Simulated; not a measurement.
# Cs3Sc: one candidate structure

Where does Cs3Sc go from the start given, TiAl3 (D0_22) type (I4/mmm, No. 139)?

Method: DFT PBE, scalar-relativistic, plane waves, PAW.

### Step 1. Starting point

The structure is tetragonal, space group I4/mmm (No. 139). The conventional cell has a = 5.192 Å, b = 5.192 Å, c = 11.598 Å, α = 90.00°, β = 90.00°, γ = 90.00°. Cs (site symmetry 4/mmm) has 4 Sc at 3.67 Å and 8 Cs at 3.89 Å as nearest neighbours. Cs (site symmetry -4m2) has 8 Cs at 3.67 to 3.89 Å and 4 Sc at 3.89 Å as nearest neighbours. Sc (site symmetry 4/mmm) has 12 Cs at 3.67 to 3.89 Å as nearest neighbours.

As a file:

```
Cs Sc
1.0
    -2.59612    2.59612    5.79913
     2.59612   -2.59612    5.79913
     2.59612    2.59612   -5.79913
Cs Sc
3 1
Cartesian
  0.0000 0.0000 5.7991
  2.5961 0.0000 2.8996
  0.0000 2.5961 2.8996
  0.0000 0.0000 0.0000
```

### Step 2. Quick check of gap, pressure and forces

File input.yaml:

```yaml
crystal:
  lattice:
    - [-2.5961200511, 2.5961200511, 5.799125309]
    - [2.5961200511, -2.5961200511, 5.799125309]
    - [2.5961200511, 2.5961200511, -5.799125309]
  atoms:
    - { symbol: Cs, position: [0.5, 0.5, 0.0] }
    - { symbol: Cs, position: [0.25, 0.75, 0.5] }
    - { symbol: Cs, position: [0.75, 0.25, 0.5] }
    - { symbol: Sc, position: [0.0, 0.0, 0.0] }
basis:
  ecutwfc: 420
kpoints:
  mp_grid: { grid: [6, 6, 6] }
hamiltonian:
  xc: pbe
scf:
  occupations: { method: gaussian, width: 0.1 }
  lower_state_search: "off"
output:
  forces: true
  stress: true
  eigenvalues: true
```

On the command line:

```sh
$ dft run input.yaml --threads 1 --pin off --max-ram 2560MiB --backend cpu --events-out ev --progress --plain --runs-dir out
```

Log:

```text
[... 33 lines left out ...]
SCF 1 converged in 7 iterations: F = -19143.707150 eV  dr2 = 1.83e-8
SCF converged after 7 iterations
Free energy (F): -19143.707150 eV
Harris-Foulkes:  -19143.707150 eV  (|F-HF|=5.70e-9)
Internal energy: -19143.662514 eV  (E = F + TS)
E sigma→0 (E₀):  -19143.684832 eV
Entropy (-TS):   -0.044635 eV (-11.159 meV/atom)
Fermi energy:    8.749658 eV
--- Per-component energies (eV) ---
  E_band       = -271.812340
  E_kinetic    = 693.653745
  E_local      = -1566.535244  (includes V_loc(G=0)·N_el)
  E_nonlocal   = 178.299412
  E_hartree    = 556.559389
  E_xc         = -628.340195
  E_vxc        = -510.591882  (∫ρ·V_xc dr)
  E_paw        = -16156.910728  (= ΣΔE_a)
  E_vpaw       = -179.757298  (= ΣTr[D̂ρ^β])
  E_aug_tail   = 0.000006  (compensation charges beyond the density's cutoff)
  E_ewald      = -2220.388900
  E_smearing   = -0.044635  (= −TS)
  E_closure    = 0.000000  (closes the sum)
  Σ components = -19143.707150   (vs F -19143.707150, Δ=0.00e0)
--- Forces (eV/Å), atoms counted from 1 ---
  atom   1  Cs     0.00000000     0.00000000     0.00000000
  atom   2  Cs     0.00000000     0.00000000     0.00000000
  atom   3  Cs    -0.00000000     0.00000000     0.00000000
  atom   4  Sc     0.00000000     0.00000000    -0.00000000
  max |Σ_I F_I| component: 8.67e-19 eV/Å
--- Stress (GPa, compression-positive) ---
        5.963172       0.000000       0.000000
        0.000000       5.963172       0.000000
        0.000000       0.000000       5.213467
  P = ⅓ Tr σ = 5.7133 GPa (57.133 kbar)
--- Band table (eV; the first three rows and the last of 30) ---
  k-point 0: bands = ["-41.7041", "-20.3491", "-20.3491", "-20.3291", "-14.8936", "-14.3612", "-14.3431", "-2.4843", "-2.3385", "-2.3385", "-1.3851", "-1.3851", "-1.2361", "-0.7187", "-0.6588", "-0.6588", "5.9405", "7.9306", "8.2182", "8.5519", "8.6087", "9.4104", "9.4105", "10.1834", "10.1834", "10.2120", "10.5963"]
  k-point 1: bands = ["-41.7041", "-20.3495", "-20.3493", "-20.3291", "-14.8285", "-14.4199", "-14.3497", "-2.6175", "-2.1965", "-1.9458", "-1.7139", "-1.5226", "-1.1637", "-0.9785", "-0.7558", "-0.6040", "6.4940", "8.3542", "8.6882", "8.8102", "8.8164", "9.2052", "9.3259", "9.4638", "10.4762", "10.5639", "11.0597"]
  k-point 2: bands = ["-41.7041", "-20.3500", "-20.3498", "-20.3290", "-14.6822", "-14.5329", "-14.3767", "-2.8402", "-2.2874", "-2.0336", "-1.8422", "-1.4195", "-1.0500", "-0.9426", "-0.7596", "-0.5328", "7.2127", "8.3547", "8.7034", "9.0034", "9.3438", "9.4195", "9.5406", "9.6357", "10.3359", "11.0021", "11.1727"]
  k-point 29: bands = ["-41.7041", "-20.3491", "-20.3491", "-20.3295", "-14.8250", "-14.4214", "-14.3624", "-2.4671", "-2.4671", "-1.8472", "-1.5493", "-1.1727", "-1.1155", "-1.1155", "-0.7441", "-0.7441", "6.8044", "7.8159", "7.9967", "8.2931", "8.4010", "8.4010", "8.9072", "10.0502", "10.0595", "10.8704", "11.2792"]
```

Wall time 4.5 s (1 thread of Intel Xeon 6975P-C (Granite Rapids), shared host); peak memory 0.53 GiB.

From the probe: pressure 5.7 GPa, largest force 0.00 eV/Å, gap on this mesh none (metal). With stress or forces this large, a rough relaxation on a coarse mesh goes ahead of the careful one.

### Step 3. A loose first relaxation

Changes to input.yaml since step 2:

```diff
@@ -23 +23,6 @@
   eigenvalues: true
+relax:
+  adjacent_minimum: "off"
+  f_tol: 0.04
+  max_steps: 70
+  cell: { stress_tol: 0.4 }
```

On the command line:

```sh
$ dft run input.yaml --threads 1 --pin off --max-ram 2560MiB --backend cpu --events-out ev --progress --plain --runs-dir out
```

Log:

```text
Warning: RAYON_NUM_THREADS=1 ignored (pool sized by the plan → 1); use --threads N
Engine: dft, x86_64-unknown-linux-gnu
Pseudopotentials: kind: paw
Pseudopotential: Cs, paw, valence charge 9, recommended cutoff 420 eV (normal), Cs.paw
Pseudopotential: Sc, paw, valence charge 11, recommended cutoff 420 eV (normal), Sc.paw
Functional definition: PBE
  parameter kappa = 0.804
  parameter beta = 0.06672455060314922
  exchange = pbe_x(kappa = kappa, mu = beta*pi^2/3)
  correlation = pbe_c(beta = beta)
Crystal: 4 atoms, lattice volume = 156.341 Å³
Basis set: ecut = 420 eV, 3123 PW (Γ), exchange–correlation on 96×96×96 points (8 copies of the dense FFT grid, shifted against one another)
Bands: 23, of which v1, the nominal top of the filled ones, is band 19 counted from 1 (18 counted from 0)
Symmetry: 16 space group operations
Space group: I4/mmm (ITA 139), of the structure as read, at distance tolerance 5.4e-5 Å
k-points: 30 of 216
Non-local potential: Cs, projectors of the file, l = 0: 3, l = 1: 2, l = 2: 2, l = 3: 2
Non-local potential: Sc, projectors of the file, l = 0: 3, l = 1: 2, l = 2: 3, l = 3: 1
PAW form: soft (Blöchl's): semilocal exchange-correlation on the pseudo side does not see the compensation charge
PAW one-centre angular grid: Cs, 194 points (default); XC on 64 Gauss nodes
PAW one-centre angular grid: Sc, 590 points (default); XC on 64 Gauss nodes
Initial density: superposition of atomic densities (neutral atoms: chi_scale 0, normalization atom), corrected by the library's trained network
Initial wavefunctions: pseudopotential atomic-orbital guess
Functional: x = pbe(κ = 0.804, μ = 0.2195149727645171), c = pbe(β = 0.06672455060314922)
SCF iter   1: F=—  HF=-19143.713248 eV  |F-HF|=—  |Δ(HF+E_count)|=         —  Δρ=3.08e-3  dr2=3.48e-2  ethr=1.77e-3  ⟨swp⟩=7.2  Hψ=7961  notcnv=0
automatic band count: the SCF goes on with 27 bands, as 23 were too few: the levels above may hold too much charge
preconditioner: auto → Kerker (q_TF=auto, 2.155 Å⁻¹)  [metal: Δε(μ)=0.041 eV  Ē_g=8.970 eV  σ=0.100 eV  W_gap=0.22  n_scr=30 (ndim 8)  ℏωp=14.5 eV  f_vac=0.000  D(μ)=8.74/eV (n_scr^D=92)]
SCF iter   2: F=—  HF=-19143.709314 eV  |F-HF|=—  |Δ(HF+E_count)|=   3.93e-3  Δρ=1.89e-3  dr2=1.53e-2  ethr=9.16e-5  ⟨swp⟩=1.1  Hψ=1056  notcnv=0
SCF iter   3: F=—  HF=-19143.707160 eV  |F-HF|=—  |Δ(HF+E_count)|=   2.15e-3  Δρ=5.61e-4  dr2=1.18e-3  ethr=4.01e-5  ⟨swp⟩=2.1  Hψ=956  notcnv=0
SCF iter   4: F=—  HF=-19143.707154 eV  |F-HF|=—  |Δ(HF+E_count)|=   6.56e-6  Δρ=2.09e-4  dr2=1.78e-4  ethr=3.11e-6  ⟨swp⟩=1.8  Hψ=887  notcnv=0
SCF iter   5: F=—  HF=-19143.707169 eV  |F-HF|=—  |Δ(HF+E_count)|=   1.50e-5  Δρ=4.74e-5  dr2=8.78e-6  ethr=4.67e-7  ⟨swp⟩=2.6  Hψ=1169  notcnv=0
SCF iter   6: F=—  HF=-19143.707150 eV  |F-HF|=—  |Δ(HF+E_count)|=   1.87e-5  Δρ=1.72e-5  dr2=6.93e-7  ethr=2.31e-8  ⟨swp⟩=2.1  Hψ=1177  notcnv=0
SCF iter   7: F=-19143.707150 eV  HF=-19143.707150 eV  |F-HF|=5.70e-9  |Δ(HF+E_count)|=   2.97e-8  Δρ=3.03e-6  dr2=1.83e-8  ethr=2.63e-10  ⟨swp⟩=8.9  Hψ=3838  notcnv=0
SCF 1 converged in 7 iterations: F = -19143.707150 eV  dr2 = 1.83e-8
relax step   1: F+E_penalty+E_count = -19143.70714984 eV  Δ(F+E_penalty+E_count) = +0.000e0 eV  max|allowed force component| = 6.505e-19 eV/Å  Δτ_max = 0.0000 Å  P = +5.713 GPa  Ω = 156.341 Å³  (7 SCF iters, dr2 threshold 1.00e-7 eV, accepted)
Crystal: 4 atoms, lattice volume = 178.123 Å³
Basis set: ecut = 420 eV, 3445 PW (Γ), exchange–correlation on 96×96×96 points (8 copies of the dense FFT grid, shifted against one another)
Bands: 27, of which v1, the nominal top of the filled ones, is band 19 counted from 1 (18 counted from 0)
Initial density: handed on by an earlier stage of this run
Initial wavefunctions: those handed on with the density
iter 1 solved again at ethr=1.75e-4 eV; its pass at ethr=3.10e-3 eV (dr2=6.66e-2 eV) is discarded
SCF iter   1: F=—  HF=-19144.367051 eV  |F-HF|=—  |Δ(HF+E_count)|=         —  Δρ=3.53e-3  dr2=6.85e-2  ethr=1.75e-4  ⟨swp⟩=1.2  Hψ=4675  notcnv=0
preconditioner: auto → Kerker (q_TF=auto, 2.109 Å⁻¹)  [metal: Δε(μ)=0.021 eV  Ē_g=8.884 eV  σ=0.100 eV  W_gap=0.12  n_scr=32 (ndim 8)  ℏωp=13.6 eV  f_vac=0.000  D(μ)=9.47/eV (n_scr^D=92)]
SCF iter   2: F=—  HF=-19144.357487 eV  |F-HF|=—  |Δ(HF+E_count)|=   9.56e-3  Δρ=2.06e-3  dr2=2.56e-2  ethr=1.75e-4  ⟨swp⟩=1.1  Hψ=813  notcnv=0
SCF iter   3: F=—  HF=-19144.350702 eV  |F-HF|=—  |Δ(HF+E_count)|=   6.79e-3  Δρ=5.49e-4  dr2=7.36e-4  ethr=6.75e-5  ⟨swp⟩=2.5  Hψ=1260  notcnv=0
SCF iter   4: F=—  HF=-19144.350683 eV  |F-HF|=—  |Δ(HF+E_count)|=   1.83e-5  Δρ=1.29e-4  dr2=6.47e-5  ethr=1.94e-6  ⟨swp⟩=2.1  Hψ=1157  notcnv=0
SCF iter   5: F=—  HF=-19144.350650 eV  |F-HF|=—  |Δ(HF+E_count)|=   3.38e-5  Δρ=2.75e-5  dr2=2.11e-6  ethr=1.70e-7  ⟨swp⟩=2.4  Hψ=1267  notcnv=0
SCF iter   6: F=-19144.350650 eV  HF=-19144.350650 eV  |F-HF|=1.11e-7  |Δ(HF+E_count)|=   5.80e-7  Δρ=8.83e-6  dr2=3.10e-7  ethr=1.05e-9  ⟨swp⟩=7.5  Hψ=3976  notcnv=0
SCF 2 converged in 6 iterations: F = -19144.350650 eV  dr2 = 3.10e-7
relax step   2: F+E_penalty+E_count = -19144.35065005 eV  Δ(F+E_penalty+E_count) = -6.435e-1 eV  max|allowed force component| = 7.100e-30 eV/Å  Δτ_max = 0.0000 Å  P = +3.799 GPa  Ω = 178.123 Å³  energy of the carried Pulay correction = -6.304e-4 eV  (6 SCF iters, dr2 threshold 4.00e-7 eV, accepted)
Crystal: 4 atoms, lattice volume = 202.351 Å³
Basis set: ecut = 420 eV, 3997 PW (Γ), exchange–correlation on 96×96×96 points (8 copies of the dense FFT grid, shifted against one another)
iter 1 solved again at ethr=6.38e-5 eV; its pass at ethr=3.10e-3 eV (dr2=2.42e-2 eV) is discarded
SCF iter   1: F=—  HF=-19144.820090 eV  |F-HF|=—  |Δ(HF+E_count)|=         —  Δρ=2.29e-3  dr2=2.76e-2  ethr=6.38e-5  ⟨swp⟩=2.2  Hψ=4915  notcnv=0
preconditioner: auto → Kerker (q_TF=auto, 2.065 Å⁻¹)  [metal: Δε(μ)=0.012 eV  Ē_g=8.764 eV  σ=0.100 eV  W_gap=0.07  n_scr=32 (ndim 8)  ℏωp=12.8 eV  f_vac=0.000  D(μ)=10.42/eV (n_scr^D=102)]
SCF iter   2: F=—  HF=-19144.815027 eV  |F-HF|=—  |Δ(HF+E_count)|=   5.06e-3  Δρ=1.42e-3  dr2=1.22e-2  ethr=6.38e-5  ⟨swp⟩=1.0  Hψ=810  notcnv=0
SCF iter   3: F=—  HF=-19144.810966 eV  |F-HF|=—  |Δ(HF+E_count)|=   4.06e-3  Δρ=3.87e-4  dr2=4.78e-4  ethr=3.22e-5  ⟨swp⟩=2.0  Hψ=1176  notcnv=0
SCF iter   4: F=—  HF=-19144.810966 eV  |F-HF|=—  |Δ(HF+E_count)|=   3.13e-8  Δρ=8.85e-5  dr2=3.44e-5  ethr=1.26e-6  ⟨swp⟩=2.9  Hψ=1481  notcnv=0
SCF iter   5: F=—  HF=-19144.810947 eV  |F-HF|=—  |Δ(HF+E_count)|=   1.93e-5  Δρ=1.71e-5  dr2=9.83e-7  ethr=9.06e-8  ⟨swp⟩=2.0  Hψ=943  notcnv=0
SCF iter   6: F=-19144.810947 eV  HF=-19144.810947 eV  |F-HF|=6.97e-8  |Δ(HF+E_count)|=   2.03e-7  Δρ=7.77e-6  dr2=2.01e-7  ethr=1.05e-9  ⟨swp⟩=7.2  Hψ=3856  notcnv=0
SCF 3 converged in 6 iterations: F = -19144.810947 eV  dr2 = 2.01e-7
relax step   3: F+E_penalty+E_count = -19144.81094678 eV  Δ(F+E_penalty+E_count) = -4.603e-1 eV  max|allowed force component| = 9.975e-18 eV/Å  Δτ_max = 0.0000 Å  P = +2.339 GPa  Ω = 202.351 Å³  energy of the carried Pulay correction = -1.243e-3 eV  (6 SCF iters, dr2 threshold 4.00e-7 eV, accepted)
[... 12 lines left out ...]
relax step   4: F+E_penalty+E_count = -19145.09808023 eV  Δ(F+E_penalty+E_count) = -2.871e-1 eV  max|allowed force component| = 7.806e-18 eV/Å  Δτ_max = 0.0000 Å  P = +1.250 GPa  Ω = 228.008 Å³  energy of the carried Pulay correction = -1.808e-3 eV  (7 SCF iters, dr2 threshold 4.00e-7 eV, accepted)
[... 12 lines left out ...]
relax step   5: F+E_penalty+E_count = -19145.23480504 eV  Δ(F+E_penalty+E_count) = -1.367e-1 eV  max|allowed force component| = 2.602e-18 eV/Å  Δτ_max = 0.0000 Å  P = +0.380 GPa  Ω = 254.414 Å³  energy of the carried Pulay correction = -2.318e-3 eV  (7 SCF iters, dr2 threshold 4.00e-7 eV, accepted)
[... 11 lines left out ...]
relax step   6: F+E_penalty+E_count = -19145.25211049 eV  Δ(F+E_penalty+E_count) = -1.731e-2 eV  max|allowed force component| = 3.253e-18 eV/Å  Δτ_max = 0.0000 Å  P = -0.024 GPa  Ω = 268.237 Å³  energy of the carried Pulay correction = -2.559e-3 eV  (6 SCF iters, dr2 threshold 4.00e-7 eV, accepted)
[... 12 lines left out ...]
relax step   7: F+E_penalty+E_count = -19145.32183447 eV  Δ(F+E_penalty+E_count) = -6.972e-2 eV  max|allowed force component| = 4.337e-18 eV/Å  Δτ_max = 0.0000 Å  P = +0.357 GPa  Ω = 268.237 Å³  stress off target by 4.59e-1 GPa  SCF on the basis re-selected at this cell (its energy is not comparable with the rows above)  (7 SCF iters)
[... 12 lines left out ...]
relax step   8: F+E_penalty+E_count = -19145.34739387 eV  Δ(F+E_penalty+E_count) = -2.556e-2 eV  max|allowed force component| = 4.120e-18 eV/Å  Δτ_max = 0.0000 Å  P = +0.137 GPa  Ω = 281.766 Å³  energy of the carried Pulay correction = -2.865e-4 eV  (6 SCF iters, dr2 threshold 4.00e-7 eV, accepted)
[... 13 lines left out ...]
relax step   9: F+E_penalty+E_count = -19145.35620436 eV  Δ(F+E_penalty+E_count) = -8.810e-3 eV  max|allowed force component| = 3.036e-18 eV/Å  Δτ_max = 0.0000 Å  P = -0.017 GPa  Ω = 293.116 Å³  energy of the carried Pulay correction = -5.473e-4 eV  (8 SCF iters, accepted)
Basis set: ecut = 420 eV, 5735 PW (Γ), exchange–correlation on 120×120×120 points (8 copies of the dense FFT grid, shifted against one another)
iter 1 solved again at ethr=1.91e-5 eV; its pass at ethr=3.10e-3 eV (dr2=7.27e-3 eV) is discarded
SCF iter   1: F=—  HF=-19145.356727 eV  |F-HF|=—  |Δ(HF+E_count)|=         —  Δρ=4.02e-5  dr2=7.50e-7  ethr=1.91e-5  ⟨swp⟩=2.8  Hψ=5508  notcnv=0
eigensolver tolerance schedule: the retry pair's looser diagonalisation over-reported the residual by 9687.56 of it (diagonalisation noise at an unbounded share of the residual, at the tolerance the schedule requests for it); recorded, not acted on — ethr = c·dr2/N_el stays at c = 1.0e-1
preconditioner: auto → Kerker (q_TF=auto, 1.941 Å⁻¹)  [metal: Δε(μ)=0.015 eV  Ē_g=8.503 eV  σ=0.100 eV  W_gap=0.08  n_scr=36 (ndim 8)  ℏωp=10.6 eV  f_vac=0.000  D(μ)=11.90/eV (n_scr^D=104)]
SCF iter   2: F=—  HF=-19145.356638 eV  |F-HF|=—  |Δ(HF+E_count)|=   8.87e-5  Δρ=2.14e-5  dr2=1.92e-7  ethr=1.97e-9  ⟨swp⟩=3.3  Hψ=1617  notcnv=0
SCF iter   3: F=—  HF=-19145.356639 eV  |F-HF|=—  |Δ(HF+E_count)|=   9.44e-7  Δρ=4.58e-6  dr2=9.93e-9  ethr=5.05e-10  ⟨swp⟩=2.1  Hψ=1393  notcnv=0
iter 4 did not close the SCF: its close was put off for the readings that it lacked (scf_convergence_deferred on its scf_iter line)
SCF iter   4: F=-19145.356639 eV  HF=-19145.356639 eV  |F-HF|=4.84e-10  |Δ(HF+E_count)|=   4.01e-8  Δρ=2.89e-7  dr2=7.72e-10  ethr=2.61e-11  ⟨swp⟩=2.1  Hψ=965  notcnv=0
iter 5 did not close the SCF: its close was put off for the readings that it lacked (scf_convergence_deferred on its scf_iter line)
SCF iter   5: F=-19145.356639 eV  HF=-19145.356639 eV  |F-HF|=1.67e-10  |Δ(HF+E_count)|=  3.64e-11  Δρ=1.55e-7  dr2=2.42e-10  ethr=2.03e-12  ⟨swp⟩=2.1  Hψ=1130  notcnv=0
SCF iter   6: F=-19145.356639 eV  HF=-19145.356639 eV  |F-HF|=1.82e-11  |Δ(HF+E_count)|=  7.28e-12  Δρ=7.72e-8  dr2=2.80e-11  ethr=1.00e-12  ⟨swp⟩=4.3  Hψ=2862  notcnv=0
SCF 10 converged in 6 iterations: F = -19145.356639 eV  dr2 = 2.80e-11
relax step  10: F+E_penalty+E_count = -19145.35663901 eV  Δ(F+E_penalty+E_count) = -4.347e-4 eV  max|allowed force component| = 1.518e-18 eV/Å  Δτ_max = 0.0000 Å  P = -0.018 GPa  Ω = 293.116 Å³  stress off target by 1.28e-1 GPa  SCF on the basis re-selected at this cell (its energy is not comparable with the rows above)  (6 SCF iters)
basis re-selected at this cell: Δ(F+E_penalty+E_count) = -4.347e-4 eV, ΔP = -0.001 GPa vs the last step (what re-selecting the basis moved, of the pressure what is left beyond the Pulay correction that the steps carried, after the strain that the cell walked since its last selection, with what the two solves' SCF thresholds leave and, on support functions, any second-order correction that the steps lacked; it is no measure of the basis error at this ecutwfc). The dense FFT grid was sized anew with the basis: this SCF ran on 60×60×60 points, the steps before it on 54×54×54, so part of this shift can come from that change (see relax.cell in the input reference). This SCF's stress stands 1.28e-1 GPa from its target on what of the cell is left free (relax.cell.stress_tol is 4.00e-1 GPa) and its largest allowed force component is 1.52e-18 eV/Å (relax.f_tol is 4.00e-2 eV/Å): within both
SCF converged after 6 iterations
Free energy (F): -19145.356639 eV
Harris-Foulkes:  -19145.356639 eV  (|F-HF|=1.82e-11)
Internal energy: -19145.297116 eV  (E = F + TS)
E sigma→0 (E₀):  -19145.326878 eV
Entropy (-TS):   -0.059523 eV (-14.881 meV/atom)
Fermi energy:    3.710310 eV
--- Per-component energies (eV) ---
  E_band       = -468.701822
  E_kinetic    = 679.356775
  E_local      = -2200.239880  (includes V_loc(G=0)·N_el)
  E_nonlocal   = 176.730464
  E_hartree    = 777.206198
  E_xc         = -620.708681
  E_vxc        = -499.814994  (∫ρ·V_xc dr)
  E_paw        = -16156.252179  (= ΣΔE_a)
  E_vpaw       = -179.146602  (= ΣTr[D̂ρ^β])
  E_aug_tail   = 0.000006  (compensation charges beyond the density's cutoff)
  E_ewald      = -1801.389820
  E_smearing   = -0.059523  (= −TS)
  E_closure    = 0.000000  (closes the sum)
  Σ components = -19145.356639   (vs F -19145.356639, Δ=0.00e0)
--- Forces (eV/Å), atoms counted from 1 ---
  atom   1  Cs     0.00000000     0.00000000     0.00000000
  atom   2  Cs     0.00000000     0.00000000     0.00000000
  atom   3  Cs     0.00000000    -0.00000000     0.00000000
  atom   4  Sc     0.00000000     0.00000000     0.00000000
  max |Σ_I F_I| component: 8.67e-19 eV/Å
--- Stress (GPa, compression-positive) ---
        0.037437       0.000000       0.000000
        0.000000       0.037437      -0.000000
        0.000000      -0.000000      -0.128124
  P = ⅓ Tr σ = -0.0177 GPa (-0.177 kbar)
--- Band table (eV; the first three rows and the last of 30) ---
  k-point 0: bands = ["-47.5397", "-26.1499", "-26.1499", "-26.1167", "-19.6728", "-19.6296", "-19.6226", "-6.7048", "-6.6318", "-6.6318", "-6.4842", "-6.4842", "-6.4134", "-6.3321", "-6.3282", "-6.3282", "1.2607", "3.4758", "3.7422", "3.8317", "3.9866", "3.9866", "4.0542", "4.5461", "4.6710", "4.6710", "5.5603"]
  k-point 1: bands = ["-47.5397", "-26.1499", "-26.1499", "-26.1167", "-19.6676", "-19.6306", "-19.6267", "-6.7281", "-6.6014", "-6.5603", "-6.5301", "-6.5041", "-6.3949", "-6.3848", "-6.3415", "-6.3135", "1.5023", "3.6337", "3.8103", "3.8849", "3.8954", "3.9074", "3.9994", "4.1734", "4.6550", "4.8035", "5.6354"]
  k-point 2: bands = ["-47.5397", "-26.1500", "-26.1499", "-26.1167", "-19.6558", "-19.6347", "-19.6342", "-6.7678", "-6.6101", "-6.5892", "-6.5297", "-6.4526", "-6.4112", "-6.3776", "-6.3504", "-6.2940", "2.0300", "3.3125", "3.6808", "3.8680", "3.9282", "3.9685", "3.9935", "4.3535", "4.5491", "4.9815", "5.2036"]
  k-point 29: bands = ["-47.5397", "-26.1499", "-26.1499", "-26.1167", "-19.6552", "-19.6472", "-19.6227", "-6.6833", "-6.6833", "-6.5661", "-6.4949", "-6.4039", "-6.3945", "-6.3945", "-6.3630", "-6.3630", "1.9138", "2.8048", "3.4957", "3.5173", "3.8407", "3.8407", "3.9098", "4.6058", "5.2270", "5.2270", "5.4994"]
--- Relaxed structure (8 steps of the walk, 8 accepted, 2 SCFs on fresh bases) ---
  F+E_penalty+E_count = -19145.35663901 eV   max|allowed force component| = 1.518e-18 eV/Å   (the final SCF, on the basis selected at the relaxed cell)
  cell:  # Å, volume = 293.1164 Å³
    - [-3.3079354026699423, 3.3079354026699423, 6.696781189628536]
    - [3.3079354026699423, -3.3079354026699423, 6.696781189628536]
    - [3.3079354026699423, 3.3079354026699423, -6.696781189628536]
  atoms:
    - { symbol: Cs, position: [0.49999999999999994, 0.49999999999999994, -6.259190411814655e-35] }
    - { symbol: Cs, position: [0.24999999999999992, 0.75, 0.49999999999999994] }
    - { symbol: Cs, position: [0.75, 0.24999999999999992, 0.49999999999999994] }
    - { symbol: Sc, position: [5.4394426002915126e-36, -1.4738586804797015e-34, -1.5699096855879735e-34] }
```

Wall time 61 s (1 thread of Intel Xeon 6975P-C (Granite Rapids), shared host); peak memory 0.7 GiB.

Relaxation path:

```
step  energy from step 1 (eV/cell)  largest force component (eV/Å)  pressure (GPa)  volume (Å³)
   1                        0.0000                          0.0000            5.71       156.34
   2                       -0.6435                          0.0000            3.80       178.12
   3                       -1.1038                          0.0000            2.34       202.35
   4                       -1.3909                          0.0000            1.25       228.01
   5                       -1.5277                          0.0000            0.38       254.41
   6                       -1.5450                          0.0000           -0.02       268.24
   7                       -1.6147                          0.0000            0.36       268.24
   8                       -1.6402                          0.0000            0.14       281.77
   9                       -1.6491                          0.0000           -0.02       293.12
  10                       -1.6495                          0.0000           -0.02       293.12
```

Step 1 is the start. Steps 7, 10 each repeat the geometry before them on a plane-wave basis chosen anew, so the energy can jump there without any move.

Lengths and angles in the start's conventional setting:

|  | before | after | change |
| --- | --- | --- | --- |
| a (Å) | 5.192 | 6.616 | +27.4 % |
| b (Å) | 5.192 | 6.616 | +27.4 % |
| c (Å) | 11.598 | 13.394 | +15.5 % |
| volume (Å³/atom) | 39.09 | 73.28 | +87.5 % |
| shortest distance (Å) | 3.671 | 4.678 | +27.4 % |
| space group (0.01 Å) | I4/mmm | I4/mmm | same |

Forces and stress were held to the start's 16 operations: a distortion of lower symmetry was not tested.

(Continued in part 2 of 2.)
